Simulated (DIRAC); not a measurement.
# CH3Br (bromomethane): CCSD(T)/dyall-cv2z (sfX2C, uncontracted yes, window high 2.86 Eh, window low -2.073 Eh)

We compute a single-point energy of CH3Br (bromomethane). 

The calculation is run with DIRAC 26.1 (patched).

### 1 The molecule

CH3Br has 5 atoms, charge 0, and is taken as a singlet. As SMILES, `CBr`. The shape is that of a PBE0-D4/def2-TZVP, symmetrised optimisation.

Bond lengths: C1–Br2 1.933 Å, C1–H3 1.086 Å, C1–H4 1.086 Å, C1–H5 1.086 Å. Angles: Br2–C1–H3 108.0°, Br2–C1–H4 108.0°, Br2–C1–H5 108.0°, H3–C1–H4 110.9°, H3–C1–H5 110.9°, H4–C1–H5 110.9°.

### 2 The energy at CCSD(T)/dyall-cv2z (sfX2C, uncontracted yes, window high 2.86 Eh, window low -2.073 Eh)

mol.xyz reads:

```xyz
5

C      -0.92588149      1.07691751      0.77060724
Br      0.18147769     -0.21108156     -0.15104311
H      -0.30314959      1.92698707      1.03347203
H      -1.32589223      0.59923697      1.66017112
H      -1.72463872      1.37453144      0.09761094
```

calc.inp reads:

```
**DIRAC
.WAVE FUNCTION
**HAMILTONIAN
.X2C
.SPINFREE
**INTEGRALS
*READIN
.UNCONTRACT
**WAVE FUNCTION
.SCF
.RELCCSD
*SCF
.CLOSED SHELL
 44
**MOLTRA
.ACTIVE
energy -2.073 2.86 0.001
**RELCC
.ENERGY
**MOLECULE
*BASIS
.DEFAULT
dyall.cv2z
**END OF INPUT
```

The run is started by

```
$ pam --inp=calc.inp --mol=mol.xyz --noarch --mw=163 --aw=368
```

The program printed:

```text
*************************** Hamiltonian defined ***************************
   ***************************************************************************

 One-electron operator origins:
 - General operator origin (a.u.)       :   0.000000000000000   0.000000000000000   0.000000000000000
 - Magnetic gauge origin (a.u.)         :   0.000000000000000   0.000000000000000   0.000000000000000
 - Dipole (and multipole) origin (a.u.) :   0.000000000000000   0.000000000000000   0.000000000000000
 * Print level:    0
 * Exact-Two-Component (X2C) Hamiltonian
   Reference:
    "Implementation of an infinite-order two-component relativistic Hamiltonian
    by a simple one-step transformation."
   additional reference for the new X2C module:
    manuscript in preparation, Strasbourg 2010.

[... 35 lines left out ...]
 * Convergence on norm of error vector (gradient).
[... 3 lines left out ...]
 ***** CONVERGENCE CONTROL *****
[... 170 lines left out ...]
* Convergence on norm of error vector (gradient).
  Desired convergence:1.000D-07
[... 4 lines left out ...]
* EVCVAL - convergence in error vector (gradient)
[... 19 lines left out ...]
   Electronic energy                        :    -2733.5766739013975
[... 236 lines left out ...]
 Nuclear repulsion + core energy :         -2604.791493678262668
[... 14 lines left out ...]
 Total MP2 energy :                        -2644.381776041288958
[... 19 lines left out ...]
 CCSD correlation energy :                    -0.293431022095218
[... 22 lines left out ...]
@ 4th order triples correction :              -0.007461591972441
[... 6 lines left out ...]
@ Total CCSD-T  energy :                   -2644.417497509905843
[... 14 lines left out ...]
 CPU time (seconds) used in RELCCSD:                     1.1232
 CPU time (seconds) used before RELCCSD:                14.9544
 CPU time (seconds) used in total sofar:                16.0776

  --- Normal end of RELCCSD Run ---

################################################################################

 * Closing HDF5 checkpoint file
    - Checkpoint file contains all required data, can be used for restarts
    - Checkpoint file closed

*****************************************************
********** E N D   of   D I R A C  output  **********
*****************************************************

>>>> Total WALL time used in DIRAC: 16s
```

Wall time 16 s (1 thread of Intel Xeon 6975P-C (Granite Rapids), shared host); peak memory 0.12 GiB.

### 3 Outcome

At CCSD(T)/dyall-cv2z (sfX2C, uncontracted yes, window high 2.86 Eh, window low -2.073 Eh), 15 core orbitals frozen:

| quantity | value |
| --- | --- |
| total energy | -2644.41761 Eh |
| HOMO energy (Hartree–Fock orbitals) | -10.77 eV |
| LUMO energy (Hartree–Fock orbitals) | 3.16 eV |
| HOMO–LUMO gap (Hartree–Fock orbitals) | 13.93 eV |
| correlation energy (15 core orbitals frozen) | -300.7 mEh |
| (T) correction | -7.24 mEh |

What this shows: The triples make up 2.4 % of the correlation energy.
